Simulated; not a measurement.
**HfAl5N6: what a guessed cell relaxes into**

The task: take a trial cell of HfAl5N6 to zero force and stress.

Computed with an electronic-structure code (DFT PBE, scalar-relativistic, plane waves, PAW, unless a step's input says otherwise).

## Step 1: The system as given

Symmetry: P4/mmm, No. 123, tetragonal system. Conventional cell: a = 3.350 Å, b = 3.350 Å, c = 14.211 Å, α = 90.00°, β = 90.00°, γ = 90.00°. Hf (site symmetry 4/mmm) has 6 N at 2.37 Å in its first shell of neighbours. Al (site symmetry 4mm) is surrounded by 6 N at 2.37 Å. Al (site symmetry 4/mmm) is surrounded by 6 N at 2.37 Å. N (site symmetry 4mm) has 5 Al at 2.37 Å and 1 Hf at 2.37 Å in its first shell of neighbours. Around N (site symmetry 4mm) lie 6 Al at 2.37 Å. Around N (site symmetry 4/mmm) lie 6 Al at 2.37 Å. N (site symmetry 4/mmm) is surrounded by 4 Hf at 2.37 Å and 2 Al at 2.37 Å.

Coordinates:

```xyz
12
Lattice="3.3496 0.0000 0.0000 0.0000 3.3496 0.0000 0.0000 0.0000 14.2111" Properties=species:S:1:pos:R:3 pbc="T T T"
Hf    0.0000    0.0000    0.0000
Al    1.6748    1.6748    2.3685
Al    0.0000    0.0000    4.7370
Al    1.6748    1.6748    7.1056
Al    0.0000    0.0000    9.4741
Al    1.6748    1.6748   11.8426
N     0.0000    0.0000    2.3685
N     1.6748    1.6748    4.7370
N     0.0000    0.0000    7.1056
N     1.6748    1.6748    9.4741
N     0.0000    0.0000   11.8426
N     1.6748    1.6748    0.0000
```

The start is an ordering of an alloy on its end members' structure types: elements ordered on the sites of the AlN type, Hf/Al on Al (P4/mmm, No. 123).

## Step 2: A first look at the guess

The input, input.yaml:

```yaml
crystal:
  lattice:
    - [3.34959918, 0.0, 0.0]
    - [0.0, 3.34959918, 0.0]
    - [0.0, 0.0, 14.21114578]
  atoms:
    - { symbol: Hf, position: [0.0, 0.0, 0.0] }
    - { symbol: Al, position: [0.5, 0.5, 0.16666667] }
    - { symbol: Al, position: [0.0, 0.0, 0.33333333] }
    - { symbol: Al, position: [0.5, 0.5, 0.5] }
    - { symbol: Al, position: [0.0, 0.0, 0.66666667] }
    - { symbol: Al, position: [0.5, 0.5, 0.83333333] }
    - { symbol: "N", position: [0.0, 0.0, 0.16666667] }
    - { symbol: "N", position: [0.5, 0.5, 0.33333333] }
    - { symbol: "N", position: [0.0, 0.0, 0.5] }
    - { symbol: "N", position: [0.5, 0.5, 0.66666667] }
    - { symbol: "N", position: [0.0, 0.0, 0.83333333] }
    - { symbol: "N", position: [0.5, 0.5, 0.0] }
basis:
  ecutwfc: 420
kpoints:
  mp_grid: { grid: [6, 6, 2] }
hamiltonian:
  xc: pbe
scf:
  occupations: { method: gaussian, width: 0.1 }
  lower_state_search: "off"
output:
  forces: true
  stress: true
  eigenvalues: true
```

On the command line:

```bash
$ dft run input.yaml --threads 1 --pin off --max-ram 2560MiB --backend cpu --events-out ev --progress --plain --runs-dir out
```

Standard output, cut to the lines that bear on the results:

```text
Warning: RAYON_NUM_THREADS=1 ignored (pool sized by the plan → 1); use --threads N
[...]
Pseudopotentials: kind: paw
Pseudopotential: Hf, paw, valence charge 26, recommended cutoff 420 eV (normal), Hf.paw
Pseudopotential: Al, paw, valence charge 3, recommended cutoff 420 eV (normal), Al.paw
Pseudopotential: N, paw, valence charge 5, recommended cutoff 420 eV (normal), N.paw
Functional definition: PBE
[...]
Crystal: 12 atoms, lattice volume = 159.446 Å³
Basis set: ecut = 420 eV, 3135 PW (Γ), exchange–correlation on 48×48×192 points (8 copies of the dense FFT grid, shifted against one another)
Bands: 48, of which v1, the nominal top of the filled ones, is band 36 counted from 1 (35 counted from 0)
Symmetry: 16 space group operations
[...]
Entropy (-TS):   -0.018154 eV (-1.513 meV/atom)
Fermi energy:    9.663549 eV
[...]
--- Forces (eV/Å), atoms counted from 1 ---
  atom   1  Hf    -0.00000000     0.00000000     0.00000000
  atom   2  Al     0.00000000     0.00000000     1.06598980
  atom   3  Al     0.00000000     0.00000000     0.31545068
  atom   4  Al     0.00000000     0.00000000     0.00000000
  atom   5  Al     0.00000000     0.00000000    -0.31545068
  atom   6  Al     0.00000000     0.00000000    -1.06598980
  atom   7  N      0.00000000     0.00000000    -0.29015101
  atom   8  N      0.00000000     0.00000000    -0.32720498
[...]
--- Stress (GPa, compression-positive) ---
      -38.497023       0.000000       0.000000
        0.000000     -38.497023       0.000000
        0.000000       0.000000     -38.247087
  P = ⅓ Tr σ = -38.4137 GPa (-384.137 kbar)
--- Band table (eV; the first three rows and the last of 20) ---
[...]
```

Run time: 26 s. Hardware: 1 thread of Intel Xeon at 2.50GHz (Skylake/Cascade Lake), shared host; peak memory 0.47 GiB.

Read-out: pressure -38.4 GPa, largest force 1.07 eV/Å, gap on this mesh none (metal). A cheap, loose relaxation comes first.

[end of part 1 of 4]
